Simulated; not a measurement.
# C2H5ClSn: rigid torsion scan

Aim: a rigid torsion scan, for C2H5ClSn, run from a script.

Computed with an electronic-structure code through its Python package. Level of theory: CAM-B3LYP/def2-SVP.

### 1 The system

Bond lengths: C1–C2 1.460 Å, C2–Sn3 2.140 Å, Sn3–Cl4 2.279 Å, C1–H5 1.152 Å, C1–H6 1.159 Å, C1–H7 1.126 Å, C2–H8 1.139 Å, C2–H9 1.111 Å. Angles: C1–C2–Sn3 109.0°, C1–C2–H8 108.7°, C1–C2–H9 111.2°, Sn3–C2–H8 108.6°, Sn3–C2–H9 110.7°, H8–C2–H9 108.7°, C2–C1–H5 112.1°, C2–C1–H6 112.0°, C2–C1–H7 113.7°, H5–C1–H6 104.9°, H5–C1–H7 107.8°, H6–C1–H7 105.9°, C2–Sn3–Cl4 111.9°.

No structure file is read: the coordinates are typed or built in the script.

### 2 Script

c2h5clsn.py reads:

```python
"""Rigid torsion scan of C2H5ClSn."""

import dft as az
from ase import Atoms


def main() -> None:
    atoms = Atoms(["C", "C", "Sn", "Cl", "H", "H", "H", "H", "H"], positions=[
        (-0.3142, 0.8925, 0.0897),
        (0.2484, -0.3032, 0.7102),
        (1.2983, -1.4294, -0.7764),
        (-0.067, -2.0503, -2.4926),
        (-1.067, 0.6348, -0.7439),
        (-0.9158, 1.5314, 0.8465),
        (0.4611, 1.5824, -0.3478),
        (0.9891, 0.0167, 1.5138),
        (-0.5445, -0.9212, 1.1834),
    ])

    # relax first, so that the scan starts from a minimum
    first = (
        az.Crystal.molecule_from_ase(atoms).calculation()
        .basis(gaussian="def2-SVP")
        .functional("cam_b3lyp")
        .relax(force_tolerance=0.02, max_steps=80)
    )
    atoms.positions = first.run().report["positions_ang"]

    start = atoms.get_dihedral(2, 1, 0, 4)
    energies = {}
    for turn in range(0, 121, 20):
        turned = atoms.copy()
        turned.set_dihedral(2, 1, 0, 4, start + turn, indices=[0, 4, 5, 6])
        job = (
            az.Crystal.molecule_from_ase(turned).calculation()
            .basis(gaussian="def2-SVP")
            .functional("cam_b3lyp")
        )
        energies[round((start + turn) % 360)] = job.run().report["free_energy_ev"]
    floor = min(energies.values())
    print("dihedral Sn2-C1-C0-H4 (deg)   E - E(min) (eV)")
    for angle, e in sorted(energies.items()):
        print(f"{angle:8d} {(e - floor):14.3f}  " + "#" * int(30 * (e - floor) / max(max(energies.values()) - floor, 1e-9)))


if __name__ == "__main__":
    main()
```

### 3 Running it

Launch:

```console
$ python c2h5clsn.py
```

Output:

```text
dihedral Sn2-C1-C0-H4 (deg)   E - E(min) (eV)
      53          0.000
      73          0.027  #######
      93          0.082  ######################
     113          0.111  ##############################
     133          0.085  ######################
     153          0.030  #######
     173          0.002
```

It took 2.7 min on 1 thread of Arm Neoverse V1, shared host; peak memory 0.32 GiB.

### 4 Path of the relaxation of run 0

Relaxation path:

| step | energy from step 1 (eV) | largest force component (eV/Å) |
| --- | --- | --- |
| 1 | 0.0000 | 2.8879 |
| 2 | -0.4932 | 1.0200 |
| 3 | -0.5704 | 0.3984 |
| 4 | -0.5886 | 0.1080 |
| 5 | -0.5908 | 0.0292 |
| 6 | -0.5918 | 0.0387 |
| 7 | -0.5927 | 0.0536 |
| 8 | -0.5954 | 0.0451 |
| 9 | -0.5932 | 0.2808 |
| 10 | -0.5964 | 0.0642 |
| 11 | -0.5927 | 0.2760 |
| 12 | -0.5980 | 0.0444 |
| 13 | -0.5988 | 0.0181 |
| 14 | -0.5993 | 0.0518 |
| 15 | -0.5995 | 0.0386 |
| 16 | -0.5999 | 0.0144 |
| 17 | -0.6001 | 0.0152 |
| 18 | -0.6001 | 0.0138 |

Step 1 is the start. Steps 9, 11 were tried and not accepted.

Before: Bond lengths: C1–C2 1.460 Å, C2–Sn3 2.140 Å, Sn3–Cl4 2.279 Å, C1–H5 1.152 Å, C1–H6 1.159 Å, C1–H7 1.126 Å, C2–H8 1.139 Å, C2–H9 1.111 Å. Angles: C1–C2–Sn3 109.0°, C1–C2–H8 108.7°, C1–C2–H9 111.2°, Sn3–C2–H8 108.6°, Sn3–C2–H9 110.7°, H8–C2–H9 108.7°, C2–C1–H5 112.1°, C2–C1–H6 112.0°, C2–C1–H7 113.7°, H5–C1–H6 104.9°, H5–C1–H7 107.8°, H6–C1–H7 105.9°, C2–Sn3–Cl4 111.9°.

After: Bond lengths: C1–C2 1.525 Å, C2–Sn3 2.206 Å, Sn3–Cl4 2.403 Å, C1–H5 1.100 Å, C1–H6 1.103 Å, C1–H7 1.102 Å, C2–H8 1.105 Å, C2–H9 1.108 Å. Angles: C1–C2–Sn3 118.8°, C1–C2–H8 111.6°, C1–C2–H9 110.6°, Sn3–C2–H8 106.3°, Sn3–C2–H9 103.2°, H8–C2–H9 105.1°, C2–C1–H5 111.3°, C2–C1–H6 111.8°, C2–C1–H7 111.6°, H5–C1–H6 108.0°, H5–C1–H7 106.8°, H6–C1–H7 107.1°, C2–Sn3–Cl4 96.2°.

Run 0 is this relaxation; the runs after it count from 1.

### 5 Run by run

The 7 runs, in the order started:

| run | turn (°) | energy from run 1 (eV) | SCF cycles | CPU time (s) |
| --- | --- | --- | --- | --- |
| 1 | 0 | 0.0000 | 19 | 4.8 |
| 2 | 20 | 0.0274 | 19 | 4.8 |
| 3 | 40 | 0.0824 | 19 | 4.8 |
| 4 | 60 | 0.1112 | 19 | 4.8 |
| 5 | 80 | 0.0849 | 19 | 4.8 |
| 6 | 100 | 0.0296 | 19 | 4.8 |
| 7 | 120 | 0.0019 | 19 | 4.8 |

### 6 Summary of results

| quantity | value |
| --- | --- |
| runs compared | 7 |
| range of energy | 0.111 eV |
| lowest point, turn (°) | 0 |

In words: The lowest point is at 53° and the highest at 113°, 0.111 eV (10.7 kJ/mol) above it, with the rest of the molecule held. Run 0: After 15 moves the largest shift is 0.559 Å, of atom 4 (Cl). The scan is rigid and the energies are electronic, in a modest basis. With rigid groups the curve can differ much from the relaxed path, the start wasn't checked as a minimum of this torsion, and equivalent turns needn't return to the same energy. def2 sets replace the cores of elements past krypton by effective core potentials.
